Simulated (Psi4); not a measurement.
# GeSiH6 (SMILES [SiH3][GeH3]) at TPSS/cc-pVDZ

Aim: the vertical singlet–triplet gap of GeSiH6 at TPSS/cc-pVDZ, from 2 runs. The job is set up through a Python script.

The results are computed with Psi4 1.11.

5 further runs of the same task are left out: 4 that didn't finish, 1 set aside as unsound or not needed. Runs told in other sessions of the task aren't counted.

### 1 The system as given

GeSiH6: 8 atoms, total charge 0, spin state singlet. As SMILES, `[SiH3][GeH3]`. Geometry: relaxed at PBE0-D4/def2-TZVP.

Bond lengths: Si1–Ge2 2.378 Å, Si1–H3 1.487 Å, Si1–H4 1.487 Å, Si1–H5 1.487 Å, Ge2–H6 1.538 Å, Ge2–H7 1.538 Å, Ge2–H8 1.538 Å. Some angles: Si1–Ge2–H6 110.6°, Si1–Ge2–H7 110.6°, Si1–Ge2–H8 110.6°, Ge2–Si1–H3 110.1°, Ge2–Si1–H4 110.1°, Ge2–Si1–H5 110.1°, H6–Ge2–H7 108.3°, H6–Ge2–H8 108.3°, H7–Ge2–H8 108.3°, H3–Si1–H4 108.8°.

### 2 A single-point energy at TPSS/cc-pVDZ

run.py reads:

```python
import psi4

psi4.set_memory(2200000000)
psi4.set_num_threads(1)
psi4.core.set_output_file('run.log', False)

geom = psi4.geometry("""
Si    -0.516700     0.386500    -1.010200
Ge     0.529700    -0.393800     0.977400
H     -1.894900     0.857200    -0.710900
H     -0.590800    -0.708400    -2.013300
H      0.260800     1.514500    -1.587400
H      0.619100     0.733600     2.019400
H      1.954300    -0.890500     0.679100
H     -0.269300    -1.556200     1.590100
symmetry c1
no_reorient
no_com
""")

options = {'basis': 'cc-pVDZ', 'reference': 'rks', 'puream': True, 'e_convergence': 1e-09, 'd_convergence': 1e-08, 'scf_type': 'pk', 'dft_radial_points': 99, 'dft_spherical_points': 590}
psi4.set_options(options)

E, wfn = psi4.energy('tpss', molecule=geom, return_wfn=True)
psi4.oeprop(wfn, 'WIBERG_LOWDIN_INDICES', 'DIPOLE', 'QUADRUPOLE')
print(f'total energy {E:.8f} hartree = {E * 27.211386:.5f} eV')
```

Run with:

```
$ python run.py
```

run.log, shortened:

```text
[...]
  Running in c1 symmetry.
[...]
  Nuclear repulsion =  172.848354194366692
[...]
  Multiplicity = 1
[...]
  Nalpha       = 26
  Nbeta        = 26
[...]
    Number of basis functions: 75
[...]
   @RKS iter   1: -2369.21844749587444   -2.60858e+00   1.61085e-02 DIIS/ADIIS
[...]
   @RKS iter  10: -2370.06280753449255   -8.18545e-12   6.95061e-09 DIIS
[...]
    Orbital Energies [Eh]
    ---------------------
    Doubly Occupied:
       1A   -397.753620     2A    -65.695902     3A    -49.332470
       4A    -43.870900     5A    -43.870684     6A    -43.870683
       7A     -6.048061     8A     -5.120990     9A     -4.234545
      10A     -4.234334    11A     -4.234334    12A     -3.496077
      13A     -3.495439    14A     -3.495439    15A     -1.105743
      16A     -1.105742    17A     -1.104848    18A     -1.103576
      19A     -1.103575    20A     -0.534271    21A     -0.473094
      22A     -0.331830    23A     -0.331810    24A     -0.306183
      25A     -0.306162    26A     -0.268498
[...]
  @RKS Final Energy: -2370.06280753449255
   => Energetics <=
    Nuclear Repulsion Energy =            172.8483541943666921
    One-Electron Energy =               -3642.8960014179610880
    Two-Electron Energy =                1202.0991831634808022
    DFT Exchange-Correlation Energy =    -102.1143434743786287
    Empirical Dispersion Energy =           0.0000000000000000
    VV10 Nonlocal Energy =                  0.0000000000000000
    Total Energy =                      -2370.0628075344925492
[...]
 Multipole Moments:
 ------------------------------------------------------------------------------------
     Multipole            Electronic (a.u.)      Nuclear  (a.u.)        Total (a.u.)
 ------------------------------------------------------------------------------------
 L = 1.  Multiply by 2.5417464519 to convert [e a0] to [Debye]
 Dipole X            :        -18.5308691           18.5113792           -0.0194899
 Dipole Y            :         13.6965998          -13.6823730            0.0142268
 Dipole Z            :        -32.3720029           32.3351037           -0.0368992
 Magnitude           :                                                    0.0440886
 L = 2.  Multiply by 1.3450342976 to convert [e a0^2] to [Debye ang]
 Quadrupole XX       :       -101.3023355           74.9892704          -26.3130651
 Quadrupole XY       :         39.9158688          -39.8130265            0.1028422
[...]
```

The script printed:

```text
total energy -2370.06280753 hartree = -64492.69390 eV
```

Wall time 29 s (1 thread of Intel Xeon 6975P-C (Granite Rapids), shared host); peak memory 1.6 GiB.

### 3 The triplet, same level

job.py reads:

```python
import psi4

psi4.set_memory(2200000000)
psi4.set_num_threads(1)
psi4.set_output_file('output.dat', False)

mol = psi4.geometry("""
0 3
Si    -0.97642149     0.73037915    -1.90900133
Ge     1.00098793    -0.74417415     1.84701831
H     -3.58084203     1.61987323    -1.34340630
H     -1.11645019    -1.33868199    -3.80458561
H      0.49284057     2.86199022    -2.99975125
H      1.16992944     1.38630309     3.81611294
H      3.69309177    -1.68280111     1.28331301
H     -0.50890325    -2.94079180     3.00485351
units au
symmetry c1
no_reorient
no_com
""")

psi4.set_options({
    'basis': 'cc-pVDZ',
    'reference': 'uks',
    'puream': True,
    'e_convergence': 1e-09,
    'd_convergence': 1e-08,
    'scf_type': 'pk',
    'dft_radial_points': 99,
    'dft_spherical_points': 590,
    'maxiter': 100,
})

e, wfn = psi4.energy("tpss", return_wfn=True)
psi4.oeprop(wfn, "MAYER_INDICES", "MULLIKEN_CHARGES", "LOWDIN_CHARGES", title="TPSS")
print('E =', round(e, 9))
```

Run with:

```
$ python job.py
```

output.dat, shortened:

```text
[...]
  Running in c1 symmetry.
[...]
  Nuclear repulsion =  172.848354235310609
[...]
  Multiplicity = 3
[...]
  Nalpha       = 27
  Nbeta        = 25
[...]
    Number of basis functions: 75
[...]
   @UKS iter   1: -2368.79728498809391   -2.18742e+00   1.65692e-02 DIIS/ADIIS
[...]
   @UKS iter  34: -2369.81629534398098   -1.00044e-11   2.22642e-09 DIIS
[...]
   @S^2 Observed:                2.004820747E+00
[...]
  @UKS Final Energy: -2369.81629534398098
   => Energetics <=
    Nuclear Repulsion Energy =            172.8483542353106088
    One-Electron Energy =               -3641.1886312146580167
    Two-Electron Energy =                1200.6126060986889570
    DFT Exchange-Correlation Energy =    -102.0886244633225886
    Empirical Dispersion Energy =           0.0000000000000000
    VV10 Nonlocal Energy =                  0.0000000000000000
    Total Energy =                      -2369.8162953439809826
  UHF NO Occupations:
  HONO-2 :   25  A 1.9991838
  HONO-1 :   26  A 1.0000000
[...]
 Multipole Moments:
 ------------------------------------------------------------------------------------
     Multipole            Electronic (a.u.)      Nuclear  (a.u.)        Total (a.u.)
 ------------------------------------------------------------------------------------
 L = 1.  Multiply by 2.5417464519 to convert [e a0] to [Debye]
 Dipole X            :        -18.4904851           18.5113792            0.0208941
 Dipole Y            :         13.6247890          -13.6823731           -0.0575841
 Dipole Z            :        -32.2470046           32.3351036            0.0880990
 Magnitude           :                                                    0.1073030
[...]
  Mulliken Charges: (a.u.)
   Center  Symbol    Alpha    Beta     Spin     Total
       1    SI     7.37958  6.59331  0.78627  0.02711
       2    GE    16.30898 15.60144  0.70754  0.08958
       3     H     0.57099  0.45271  0.11828 -0.02371
       4     H     0.57147  0.45295  0.11852 -0.02442
       5     H     0.49850  0.50524 -0.00675 -0.00374
       6     H     0.58454  0.44557  0.13898 -0.03011
       7     H     0.58554  0.44464  0.14090 -0.03018
       8     H     0.50040  0.50414 -0.00374 -0.00453
   Total alpha = 27.00000, Total beta = 25.00000, Total charge =  0.00000
[...]
```

The script printed:

```text
E = -2369.816295344
```

Wall time 1.8 min (1 thread of Intel Xeon 6975P-C (Granite Rapids), shared host); peak memory 1.6 GiB.

### 4 Results

At TPSS/cc-pVDZ:

```
                                        quantity           value
                           singlet: total energy  -2370.06281 Eh
                          singlet: dipole moment          0.11 D
                            singlet: HOMO energy        -7.31 eV
                            singlet: LUMO energy         0.06 eV
                          singlet: HOMO–LUMO gap         7.37 eV
                           triplet: total energy  -2369.81630 Eh
                          triplet: dipole moment          0.27 D
     triplet: HOMO energy (highest over α and β)        -1.05 eV
                                   triplet: ⟨S²⟩           2.005
vertical energy of the triplet above the singlet        6.708 eV
```

In words: At this shape the triplet lies 6.71 eV (155 kcal/mol) above the singlet.
